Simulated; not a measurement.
# EuSiF: one candidate of a structure search, part 2 of 3

Aim: relax a trial structure of EuSiF and see where it ends.

DFT PBE, scalar-relativistic, plane waves, PAW.

## (4) Variant: occupations.method tetrahedron, width left out

input.yaml reads:

```yaml
crystal:
  lattice:
    - [4.1828446795, 0.0, 0.0]
    - [-2.0914223397, 3.6224497525, 0.0]
    - [0.0, 0.0, 8.218397731]
  atoms:
    - { symbol: Eu, position: [0.0, 0.0, 0.0], spin: 7.39 }
    - { symbol: Eu, position: [0.0, 0.0, 0.5], spin: 7.39 }
    - { symbol: Si, position: [0.3333333333, 0.6666666667, 0.25], spin: 0.11 }
    - { symbol: Si, position: [0.6666666667, 0.3333333333, 0.75], spin: 0.11 }
    - { symbol: F, position: [0.3333333333, 0.6666666667, 0.75] }
    - { symbol: F, position: [0.6666666667, 0.3333333333, 0.25] }
basis:
  ecutwfc: 420
kpoints:
  mp_grid: { grid: [12, 12, 6] }
hamiltonian:
  xc: pbe
scf:
  occupations: { method: tetrahedron }
output:
  forces: true
  eigenvalues: true
  stress: true
magnetization:
  spin_polarized: true
```

On the command line:

```
> dft run input.yaml --threads 1 --pin off --max-ram 2560MiB --backend cpu --events-out ev --progress --plain --runs-dir out
```

The log of the run (excerpt; [...] marks lines left out):

```text
Warning: output.forces, output.stress, relax.cell or npt_langevin: where a Kohn–Sham band that disperses or a degenerate level is filled in part under the method tetrahedron, the forces or the stress that this run publishes need not agree with its energy (scf.occupations.method in the [...]
Warning: RAYON_NUM_THREADS=1 ignored (pool sized by the plan → 1); use --threads N
[...]
Pseudopotentials: kind: paw
Pseudopotential: Eu, paw, valence charge 17, recommended cutoff 420 eV (normal), Eu.paw
Pseudopotential: Si, paw, valence charge 4, recommended cutoff 420 eV (normal), Si.paw
[...]
Fermi energy:    9.140868 eV
[...]
--- Forces (eV/Å), atoms counted from 1 ---
  atom   1  Eu     0.00000000     0.00000000     0.00000000
  atom   2  Eu     0.00000000    -0.00000000     0.00000000
  atom   3  Si     0.00000000     0.00000000     0.00000000
  atom   4  Si    -0.00000000    -0.00000000    -0.00000000
  atom   5  F      0.00000000    -0.00000000    -0.00000000
  atom   6  F      0.00000000     0.00000000     0.00000000
[...]
--- Stress (GPa, compression-positive) ---
       -0.003998       0.000000       0.000000
        0.000000      -0.003998       0.000000
        0.000000       0.000000      -0.023491
  P = ⅓ Tr σ = -0.0105 GPa (-0.105 kbar)
--- Band table (eV; the first three rows and the last of 152) ---
[...]
```

It took 52 s on 1 thread of Intel Xeon 6975P-C (Granite Rapids), shared host; peak memory 0.84 GiB.

```tsv
run	ending	energy change	pressure (GPa)	gap (eV)	abs. moment (μB)	force (eV/Å)	cycles	time
step 3	converged	0	0.0	0.00	14.74	0.00	-	4.9 min
variant	converged	+0.3 meV/atom (σ→0)	0.0	0.00	14.74	0.00	22	52 s
```

Changing the smearing leaves the energy as it was (+0.3 meV/atom).

## (5) Relaxation repeated from the relaxed cell

input.yaml reads:

```yaml
crystal:
  lattice:
    - [4.1828446795, 0.0, 0.0]
    - [-2.0914223397, 3.6224497525, 0.0]
    - [0.0, 0.0, 8.218397731]
  atoms:
    - { symbol: Eu, position: [0.0, 0.0, 0.0], spin: 7.46 }
    - { symbol: Eu, position: [0.0, 0.0, 0.5], spin: 7.46 }
    - { symbol: Si, position: [0.3333333333, 0.6666666667, 0.25] }
    - { symbol: Si, position: [0.6666666667, 0.3333333333, 0.75] }
    - { symbol: F, position: [0.3333333333, 0.6666666667, 0.75] }
    - { symbol: F, position: [0.6666666667, 0.3333333333, 0.25] }
basis:
  ecutwfc: 420
kpoints:
  mp_grid: { grid: [12, 12, 6] }
hamiltonian:
  xc: pbe
scf:
  occupations: { method: gaussian, width: 0.1 }
output:
  forces: true
  stress: true
  eigenvalues: true
  populations: true
  write_density: true
  write_potential: true
  elf: true
  volumetric_format: npy
magnetization:
  spin_polarized: true
relax:
  adjacent_minimum: "off"
  f_tol: 0.01
  max_steps: 80
  cell: { stress_tol: 0.05 }
```

On the command line:

```
> dft run input.yaml --threads 1 --pin off --max-ram 2560MiB --backend cpu --events-out ev --progress --plain --runs-dir out
```

The log of the run:

```text
Warning: where an SCF of this run starts from atoms to list the orders of its open shells, Eu (sites 0, 1, from 0) starts with 6.32 μB on its 4f shell and 0.68 μB on its 5d shell, in the place of the 7.46 μB that the deck gives it: its open shells can hold no more by Hund's first rule. To start from spheres of the given moment, type scf.initial_density.shell_occupations: []
Warning: RAYON_NUM_THREADS=1 ignored (pool sized by the plan → 1); use --threads N
Eu: projections on atomic orbitals take those of the free atom [Kr 4d10] 4f7 5s2 5p6 5d0 6s2, of charge +0.00 (hamiltonian.pseudopotentials.projection_atoms); the dataset's partial waves leave at most 1.0e-3 of an orbital's norm unspanned inside its sphere
[... 10 set-up lines as earlier in the session ...]
Crystal: 6 atoms, lattice volume = 124.526 Å³
Basis set: ecut = 420 eV, 2397 PW (Γ), exchange–correlation on 60×60×120 points (8 copies of the dense FFT grid, shifted against one another)
Bands: 43, of which v1, the nominal top of the filled ones, is band 28 counted from 1 (27 counted from 0)
[... 1 set-up line as earlier in the session ...]
Space group: P63/mmc (ITA 194), of the structure as read, at distance tolerance 5.0e-5 Å
Magnetic group: BNS 194.263 (UNI 1493), of the structure as read, at distance tolerance 5.0e-5 Å
k-points: 76 of 864
[... 7 set-up lines as earlier in the session ...]
Initial density: superposition of atomic densities (chi_scale 0.1, normalization cell, long waves kept (reshape's long-wave potential 0.10 eV rms))
Starting moments: Σ|m| = 14.92 μB on 2 of 6 sites
[... 2 set-up lines as earlier in the session ...]
SCF iter   1: F=—  HF=-20424.545029 eV  |F-HF|=—  |Δ(HF+E_count)|=         —  Δρ=1.02e-1 (↑1.02e-1 ↓8.59e-2)  dr2=4.08e1  dr2_m=1.19e0  M=13.975 μB ∫|m|=14.184 μB  β_m=0.30  ethr=3.10e-3  ⟨swp⟩=5.9  Hψ=27915  notcnv=0
Mixer restart at iter 1: flushing history
preconditioner: auto → Kerker (q_TF=auto, 2.388 Å⁻¹)  [metal: Δε(μ)=0.006 eV  Ē_g=11.217 eV  σ=0.100 eV  W_gap=0.03  n_scr=36 (ndim 8)  ℏωp=24.0 eV  f_vac=0.000  D(μ)=10.26/eV (n_scr^D=136)]
spin=Collinear: Kerker preconditioning applied to the charge; magnetization (m = ρ↑ − ρ↓) channel mixes plain (no charge-response kernel on spin).
SCF iter   2: F=—  HF=-20420.395480 eV  |F-HF|=—  |Δ(HF+E_count)|=    4.15e0  Δρ=3.06e-2 (↑3.06e-2 ↓1.84e-2)  dr2=1.78e0  dr2_m=3.47e-1  M=14.028 μB ∫|m|=14.096 μB  β_m=0.31  ethr=3.10e-3  ⟨swp⟩=4.1  Hψ=19077  notcnv=0  defer=433
SCF iter   3: F=—  HF=-20420.675188 eV  |F-HF|=—  |Δ(HF+E_count)|=   2.80e-1  Δρ=2.16e-2 (↑2.16e-2 ↓1.29e-2)  dr2=1.14e0  dr2_m=1.66e-1  M=14.089 μB ∫|m|=14.158 μB  β_m=0.64  ethr=3.10e-3  ⟨swp⟩=2.3  Hψ=9385  notcnv=0  defer=402
SCF iter   4: F=—  HF=-20421.028159 eV  |F-HF|=—  |Δ(HF+E_count)|=   3.53e-1  Δρ=8.29e-3 (↑8.29e-3 ↓3.40e-3)  dr2=2.29e-1  dr2_m=1.50e-2  M=14.427 μB ∫|m|=14.488 μB  β_m=0.60  ethr=2.04e-3  ⟨swp⟩=3.4  Hψ=14175  notcnv=0  defer=403
SCF iter   5: F=—  HF=-20421.065251 eV  |F-HF|=—  |Δ(HF+E_count)|=         —  Δρ=3.33e-3 (↑3.33e-3 ↓3.32e-3)  dr2=5.40e-2  dr2_m=3.25e-3  M=14.511 μB ∫|m|=14.569 μB  β_m=0.60  ethr=4.09e-4  ⟨swp⟩=3.7  Hψ=15476  notcnv=0  defer=359
Mixer restart at iter 5: flushing history
SCF iter   6: F=—  HF=-20421.073758 eV  |F-HF|=—  |Δ(HF+E_count)|=   8.51e-3  Δρ=2.14e-3 (↑2.14e-3 ↓1.93e-3)  dr2=2.37e-2  dr2_m=7.07e-4  M=14.571 μB ∫|m|=14.624 μB  β_m=0.70  ethr=9.64e-5  ⟨swp⟩=2.0  Hψ=10479  notcnv=0  defer=359
SCF iter   7: F=—  HF=-20421.076468 eV  |F-HF|=—  |Δ(HF+E_count)|=   2.71e-3  Δρ=1.19e-3 (↑1.18e-3 ↓1.19e-3)  dr2=9.78e-3  dr2_m=2.62e-4  M=14.609 μB ∫|m|=14.660 μB  β_m=0.85  ethr=4.23e-5  ⟨swp⟩=2.5  Hψ=11974  notcnv=0  defer=359
SCF iter   8: F=—  HF=-20421.075721 eV  |F-HF|=—  |Δ(HF+E_count)|=   7.46e-4  Δρ=2.73e-4 (↑2.73e-4 ↓2.42e-4)  dr2=2.09e-4  dr2_m=2.71e-5  M=14.674 μB ∫|m|=14.721 μB  β_m=0.93  ethr=1.75e-5  ⟨swp⟩=2.0  Hψ=11998  notcnv=0  defer=363
SCF iter   9: F=—  HF=-20421.076281 eV  |F-HF|=—  |Δ(HF+E_count)|=   5.60e-4  Δρ=2.64e-4 (↑2.64e-4 ↓8.14e-5)  dr2=1.35e-4  dr2_m=1.81e-5  M=14.677 μB ∫|m|=14.725 μB  β_m=0.96  ethr=3.73e-7  ⟨swp⟩=2.3  Hψ=10528  notcnv=0  defer=363
SCF iter  10: F=—  HF=-20421.076469 eV  |F-HF|=—  |Δ(HF+E_count)|=   1.88e-4  Δρ=2.04e-4 (↑2.04e-4 ↓8.94e-5)  dr2=5.94e-5  dr2_m=1.02e-5  M=14.682 μB ∫|m|=14.730 μB  β_m=0.71  ethr=2.40e-7  ⟨swp⟩=2.0  Hψ=11232  notcnv=0  defer=363
SCF iter  11: F=—  HF=-20421.076435 eV  |F-HF|=—  |Δ(HF+E_count)|=   3.40e-5  Δρ=3.21e-5 (↑3.21e-5 ↓2.60e-5)  dr2=2.01e-6  dr2_m=4.27e-7  M=14.681 μB ∫|m|=14.729 μB  β_m=0.83  ethr=1.06e-7  ⟨swp⟩=2.5  Hψ=10226  notcnv=0  defer=363
SCF iter  12: F=—  HF=-20421.058785 eV  |F-HF|=—  |Δ(HF+E_count)|=   1.77e-2  Δρ=2.71e-5 (↑2.71e-5 ↓1.06e-5)  dr2=6.19e-7  dr2_m=2.69e-7  M=14.683 μB ∫|m|=14.731 μB  β_m=0.91  ethr=3.59e-9  ⟨swp⟩=2.5  Hψ=11029  notcnv=0  defer=363
SCF iter  13: F=—  HF=-20421.058785 eV  |F-HF|=—  |Δ(HF+E_count)|=   5.70e-7  Δρ=8.42e-6 (↑8.42e-6 ↓4.52e-6)  dr2=9.31e-8  dr2_m=2.79e-8  M=14.684 μB ∫|m|=14.732 μB  β_m=0.93  ethr=1.10e-9  ⟨swp⟩=2.1  Hψ=10877  notcnv=0  defer=363
SCF iter  14: F=—  HF=-20421.058785 eV  |F-HF|=—  |Δ(HF+E_count)|=   8.47e-8  Δρ=3.86e-6 (↑3.86e-6 ↓1.99e-6)  dr2=1.75e-8  dr2_m=6.04e-9  M=14.684 μB ∫|m|=14.732 μB  β_m=0.96  ethr=1.66e-10  ⟨swp⟩=2.0  Hψ=10202  notcnv=0  defer=363
SCF iter  15: F=-20421.058785 eV  HF=-20421.058785 eV  |F-HF|=5.35e-10  |Δ(HF+E_count)|=   1.28e-8  Δρ=1.03e-6 (↑1.03e-6 ↓3.74e-7)  dr2=1.24e-9  dr2_m=3.58e-10  M=14.685 μB ∫|m|=14.732 μB  ethr=3.12e-11  ⟨swp⟩=15.5  Hψ=47289  notcnv=0
SCF 1 converged in 15 iterations: F = -20421.058785 eV  dr2 = 1.24e-9
relax step   1: F+E_penalty+E_count = -20421.05878533 eV  Δ(F+E_penalty+E_count) = +0.000e0 eV  max|allowed force component| = 7.864e-17 eV/Å  Δτ_max = 0.0000 Å  P = +0.001 GPa  Ω = 124.526 Å³  (15 SCF iters, dr2 threshold 1.00e-7 eV, accepted)
Initial density: handed on by an earlier stage of this run
Starting moments: Σ|m| = 14.92 μB on 2 of 6 sites; this step starts from the density that it was given
Initial wavefunctions: pseudopotential atomic-orbital guess (no wavefunctions were taken with the density)
iter 1 solved again at ethr=4.52e-8 eV; its pass at ethr=3.10e-3 eV (dr2=2.53e-5 eV) is discarded
SCF iter   1: F=—  HF=-20421.058786 eV  |F-HF|=—  |Δ(HF+E_count)|=         —  Δρ=6.78e-7 (↑6.78e-7 ↓4.17e-7)  dr2=5.23e-10  dr2_m=2.38e-10  M=14.685 μB ∫|m|=14.732 μB  β_m=0.65  ethr=4.52e-8  ⟨swp⟩=4.7  Hψ=50118  notcnv=0
eigensolver tolerance schedule: the retry pair's looser diagonalisation over-reported the residual by 48378.33 of it (diagonalisation noise at 2.39 of the residual, at the tolerance the schedule requests for it); recorded, not acted on — ethr = c·dr2/N_el stays at c = 1.0e-1
preconditioner: auto → Kerker (q_TF=auto, 2.388 Å⁻¹)  [metal: Δε(μ)=0.005 eV  Ē_g=10.273 eV  σ=0.100 eV  W_gap=0.03  n_scr=36 (ndim 8)  ℏωp=23.1 eV  f_vac=0.000  D(μ)=6.39/eV (n_scr^D=54)]
spin=Collinear: Kerker preconditioning applied to the charge; magnetization (m = ρ↑ − ρ↓) channel mixes plain (no charge-response kernel on spin).
SCF iter   2: F=—  HF=-20421.058785 eV  |F-HF|=—  |Δ(HF+E_count)|=   4.00e-7  Δρ=4.15e-7 (↑4.15e-7 ↓3.59e-7)  dr2=3.97e-10  dr2_m=7.62e-11  M=14.685 μB ∫|m|=14.732 μB  β_m=0.40  ethr=1.00e-12  ⟨swp⟩=4.7  Hψ=18254  notcnv=0
SCF iter   3: F=—  HF=-20421.058785 eV  |F-HF|=—  |Δ(HF+E_count)|=  8.37e-11  Δρ=2.58e-7 (↑2.31e-7 ↓2.58e-7)  dr2=1.35e-10  dr2_m=4.42e-11  M=14.685 μB ∫|m|=14.732 μB  β_m=0.70  ethr=1.00e-12  ⟨swp⟩=2.0  Hψ=8785  notcnv=0
SCF iter   4: F=—  HF=-20421.058785 eV  |F-HF|=—  |Δ(HF+E_count)|=  2.11e-10  Δρ=1.68e-7 (↑1.43e-7 ↓1.68e-7)  dr2=6.88e-11  dr2_m=1.30e-11  M=14.685 μB ∫|m|=14.732 μB  β_m=0.77  ethr=1.00e-12  ⟨swp⟩=2.0  Hψ=9195  notcnv=0
SCF iter   5: F=—  HF=-20421.058785 eV  |F-HF|=—  |Δ(HF+E_count)|=  2.18e-11  Δρ=5.79e-8 (↑5.79e-8 ↓5.63e-8)  dr2=8.47e-12  dr2_m=2.47e-12  M=14.685 μB ∫|m|=14.732 μB  β_m=0.89  ethr=1.00e-12  ⟨swp⟩=1.0  Hψ=6536  notcnv=0
SCF iter   6: F=-20421.058785 eV  HF=-20421.058785 eV  |F-HF|=1.09e-11  |Δ(HF+E_count)|=  3.64e-12  Δρ=6.44e-8 (↑5.91e-8 ↓6.44e-8)  dr2=1.42e-11  dr2_m=4.31e-13  M=14.685 μB ∫|m|=14.732 μB  ethr=1.00e-12  ⟨swp⟩=5.7  Hψ=29928  notcnv=0
SCF 2 converged in 6 iterations: F = -20421.058785 eV  dr2 = 1.42e-11
relax step   2: F+E_penalty+E_count = -20421.05878533 eV  Δ(F+E_penalty+E_count) = -1.059e-9 eV  max|allowed force component| = 9.560e-17 eV/Å  Δτ_max = 0.0000 Å  P = +0.001 GPa  Ω = 124.526 Å³  stress off target by 8.74e-3 GPa  SCF on the basis re-selected at this cell (its energy is not comparable with the rows above)  (6 SCF iters)
basis re-selected at this cell: Δ(F+E_penalty+E_count) = -1.059e-9 eV, ΔP = -0.000 GPa vs the last step (what re-selecting the basis moved, of the pressure what is left beyond the Pulay correction that the steps carried, after the strain that the cell walked since its last selection, with what the two solves' SCF thresholds leave and, on support functions, any second-order correction that the steps lacked; it is no measure of the basis error at this ecutwfc). This SCF's stress stands 8.74e-3 GPa from its target on what of the cell is left free (relax.cell.stress_tol is 5.00e-2 GPa) and its largest allowed force component is 9.56e-17 eV/Å (relax.f_tol is 1.00e-2 eV/Å): within both
SCF converged after 6 iterations
Magnetization: 14.6846 μB (35.3423 up, 20.6577 down)
Absolute magnetization: 14.7361 μB (∫|ρ↑−ρ↓|, with the PAW one-centre terms)
Spin contamination: 0.0658 ħ² per cell (⟨S²⟩ above its minimum at these occupations)
Per-site moments (μB) at R_I (Å): [(6.784108914995812, 1.3079204853412274), (6.784108914995818, 1.3079204853412274), (0.09668501331552326, 0.996173681941842), (0.0966850133155234, 0.996173681941842), (0.03264217166394134, 0.996173681941842), (0.032642171663941635, 0.996173681941842)]
Free energy (F): -20421.058785 eV
Harris-Foulkes:  -20421.058785 eV  (|F-HF|=1.09e-11)
Internal energy: -20421.026812 eV  (E = F + TS)
E sigma→0 (E₀):  -20421.042799 eV
Entropy (-TS):   -0.031973 eV (-5.329 meV/atom)
Fermi energy:    9.139721 eV
--- Per-component energies (eV) ---
  E_band       = -77.911098
  E_kinetic    = 1193.666185
  E_local      = -5301.468013  (includes V_loc(G=0)·N_el)
  E_nonlocal   = 1134.359287
  E_hartree    = 2084.736154
  E_xc         = -625.629628
  E_vxc        = -704.931247  (∫ρ·V_xc dr)
  E_paw        = -14193.115946  (= ΣΔE_a)
  E_vpaw       = -569.013919  (= ΣTr[D̂ρ^β])
  E_aug_tail   = 0.004038  (compensation charges beyond the density's cutoff)
  E_ewald      = -4713.578890
  E_smearing   = -0.031973  (= −TS)
  E_closure    = -0.000000  (closes the sum)
  Σ components = -20421.058785   (vs F -20421.058785, Δ=0.00e0)
--- Forces (eV/Å), atoms counted from 1 ---
  atom   1  Eu     0.00000000     0.00000000    -0.00000000
  atom   2  Eu     0.00000000     0.00000000     0.00000000
  atom   3  Si     0.00000000    -0.00000000     0.00000000
  atom   4  Si     0.00000000     0.00000000    -0.00000000
  atom   5  F      0.00000000     0.00000000    -0.00000000
  atom   6  F     -0.00000000     0.00000000     0.00000000
  max |Σ_I F_I| component: 9.25e-17 eV/Å
--- Stress (GPa, compression-positive) ---
       -0.003111       0.000000       0.000000
        0.000000      -0.003111       0.000000
        0.000000       0.000000       0.008742
  P = ⅓ Tr σ = 0.0008 GPa (0.008 kbar)
--- Band table (eV; the first three rows and the last of 152) ---
  k-point 0 ↑: bands = ["-32.1840", "-32.1778", "-14.9542", "-14.9289", "-11.0446", "-10.9254", "-10.8193", "-10.8193", "-10.8019", "-10.8019", "1.6596", "2.7172", "2.9344", "2.9859", "2.9859", "3.0764", "3.0764", "3.6337", "7.2912", "8.4541", "8.5726", "8.5726", "8.6957", "8.7409", "8.7409", "8.7649", "8.7649", "8.7875", "8.7875", "8.7898", "8.8087", "8.8087", "8.8307", "8.8662", "8.8669", "9.0324", "10.3633", "10.9626", "10.9626", "11.0814", "11.0814", "12.1867", "12.1867"]
  k-point 1 ↑: bands = ["-32.1836", "-32.1783", "-14.9525", "-14.9306", "-11.0369", "-10.9336", "-10.8182", "-10.8182", "-10.8031", "-10.8031", "1.7021", "2.5222", "2.9918", "2.9918", "3.0703", "3.0703", "3.1105", "3.6190", "7.3497", "8.3758", "8.5747", "8.5747", "8.6721", "8.6721", "8.6987", "8.7756", "8.7756", "8.7866", "8.7866", "8.7999", "8.8012", "8.8662", "8.8669", "8.9339", "8.9339", "8.9983", "10.4435", "10.4744", "10.4744", "11.5175", "11.5175", "12.1732", "12.1732"]
  k-point 2 ↑: bands = ["-32.1825", "-32.1794", "-14.9478", "-14.9352", "-11.0155", "-10.9559", "-10.8150", "-10.8150", "-10.8063", "-10.8063", "1.8251", "2.2567", "3.0081", "3.0081", "3.0533", "3.0533", "3.3197", "3.5700", "7.5258", "8.1314", "8.5817", "8.5817", "8.6229", "8.6229", "8.7076", "8.7536", "8.7781", "8.7781", "8.7842", "8.7842", "8.8288", "8.8664", "8.8667", "8.9319", "9.1788", "9.1788", "9.9625", "9.9625", "10.7444", "11.8555", "11.8555", "12.0212", "12.1288"]
  k-point 75 ↓: bands = ["-29.1000", "-29.1000", "-14.8473", "-14.8473", "-8.6748", "-8.6748", "-8.6738", "-8.6738", "-8.6406", "-8.6406", "1.1626", "1.1626", "2.6517", "2.6517", "3.6314", "3.6314", "5.6712", "5.6712", "8.2106", "8.2106", "9.2026", "9.2026", "9.8879", "9.8879", "12.6903", "12.6903", "12.9842", "12.9842", "13.1265", "13.1265", "13.3887", "13.3887", "13.4543", "13.4543", "13.5006", "13.5006", "13.5728", "13.5728", "13.5739", "13.5739", "14.2772", "14.2772", "14.5224"]
--- Relaxed structure (1 steps of the walk, 1 accepted, 1 SCFs on fresh bases) ---
  F+E_penalty+E_count = -20421.05878533 eV   max|allowed force component| = 9.560e-17 eV/Å   (the final SCF, on the basis selected at the relaxed cell)
  cell:  # Å, volume = 124.5264 Å³
    - [4.182844679481768, -2.8867363680816812e-11, 0.0]
    - [-2.091422339715884, 3.622449752530223, 0.0]
    - [0.0, 0.0, 8.218397731]
  atoms:
    - { symbol: Eu, position: [0.0, 0.0, 0.0] }
    - { symbol: Eu, position: [0.0, 0.0, 0.5] }
    - { symbol: Si, position: [0.3333333333333333, 0.6666666666666666, 0.25] }
    - { symbol: Si, position: [0.6666666666666666, 0.33333333333333337, 0.75] }
    - { symbol: F, position: [0.3333333333333333, 0.6666666666666666, 0.75] }
    - { symbol: F, position: [0.6666666666666666, 0.33333333333333337, 0.25] }
--- Löwdin populations: 6 sites ---
  site symbol       q [e]    m [muB]
     0     Eu     16.7168     7.0519
     1     Eu     16.7168     7.0519
     2     Si      3.7812     0.2348
     3     Si      3.7812     0.2348
     4      F      7.4209     0.0330
     5      F      7.4209     0.0330
  spilling = 0.002897 (of n_electrons = 56.000000)
```

Run time: 63 s. Hardware: 1 thread of Intel Xeon 6975P-C (Granite Rapids), shared host; peak memory 0.89 GiB.

Relaxation path:

```
step  energy from step 1 (eV/cell)  largest force component (eV/Å)  pressure (GPa)  volume (Å³)
   1                        0.0000                          0.0000            0.00       124.53
   2                        0.0000                          0.0000            0.00       124.53
```

Step 1 is the start. Step 2 repeats the geometry before it on a plane-wave basis chosen anew for that cell, so its energy need not be comparable with the rows above.

|  | before | after | change |
| --- | --- | --- | --- |
| a (Å) | 4.183 | 4.183 | 0.0 % |
| b (Å) | 4.183 | 4.183 | 0.0 % |
| c (Å) | 8.218 | 8.218 | 0.0 % |
| volume (Å³/atom) | 20.75 | 20.75 | 0.0 % |
| shortest distance (Å) | 2.415 | 2.415 | 0.0 % |
| space group (0.01 Å) | P6_3/mmc | P6_3/mmc | same |

Forces and stress were held to the start's 24 operations: a distortion of lower symmetry was not tested.

Per atom:

```tsv
atom	moment in the atom's sphere (μB)	Löwdin electrons
Eu1	6.78	16.72
Eu2	6.78	16.72
Si3	0.10	3.78
Si4	0.10	3.78
F5	0.03	7.42
F6	0.03	7.42
```

The Löwdin counts miss 0.16 of the 56 electrons, which the atomic orbitals do not span, so they are no charges.

Density in a lattice plane of the grid's cell (edges 4.18 and 8.22 Å, at 0.333 of the third edge), which holds Si and F.

Ten even steps from '0' (0.04 e/Å³) to '9' (13.40 e/Å³):
```
000000000000
000000000000
000000000000
000000000000
000000000000
000000000000
000000000000
000000000000
000000000000
000000000000
000000000000
000000000000
000000000000
000000024200
000000059500
000000024200
000000000000
000000000000
000000000000
000000000000
```
Columns run along the first of these edges and rows up along the second, over one cell in 12 and 20 even steps from the bottom left corner. Atoms in the plane (fractional): Si at (0.67, 0.75), F at (0.67, 0.25).

ELF in the same plane.

Values, 12 rows by 6 columns:
```
0.08 0.07 0.08 0.71 0.93 0.71
0.20 0.05 0.20 0.86 0.89 0.86
0.19 0.12 0.20 0.57 0.69 0.57
0.20 0.05 0.20 0.86 0.89 0.86
0.08 0.07 0.08 0.71 0.93 0.71
0.09 0.26 0.09 0.14 0.38 0.14
0.08 0.15 0.08 0.04 0.08 0.04
0.20 0.53 0.20 0.41 0.80 0.41
0.20 0.66 0.19 0.71 0.48 0.71
0.20 0.53 0.20 0.41 0.80 0.41
0.08 0.15 0.08 0.04 0.08 0.04
0.09 0.26 0.09 0.14 0.38 0.14
```
Columns run along the first of these edges and rows up along the second, over one cell in 6 and 12 even steps from the bottom left corner. Atoms in the plane (fractional): Si at (0.67, 0.75), F at (0.67, 0.25).

Both are smooth fields of the valence electrons: close to the nuclei they are not physical.

Spin density (up less down) in a lattice plane of the grid's cell (edges 4.18 and 8.22 Å, at 0.333 of the third edge), which holds Si and F.

Ten even steps from '0' (-0.02 e/Å³) to '9' (0.07 e/Å³):
```
344433221223
333333210123
332333210123
332334421244
432345532355
332334421244
332333210123
333333210123
344433221223
356533222223
345432222222
344432222222
344432221222
355532222222
456542289722
355532222222
344432221222
344432222222
345432222222
356533222223
```
Columns run along the first of these edges and rows up along the second, over one cell in 12 and 20 even steps from the bottom left corner. Atoms in the plane (fractional): Si at (0.67, 0.75), F at (0.67, 0.25).

The highest ELF values outside the cores: 0.96 beside Si, off the lines to its neighbours, 1.1 Å from Si; 0.82 in the shell around F, 0.5 Å from F.

(Part 2 of 3 ends here.)
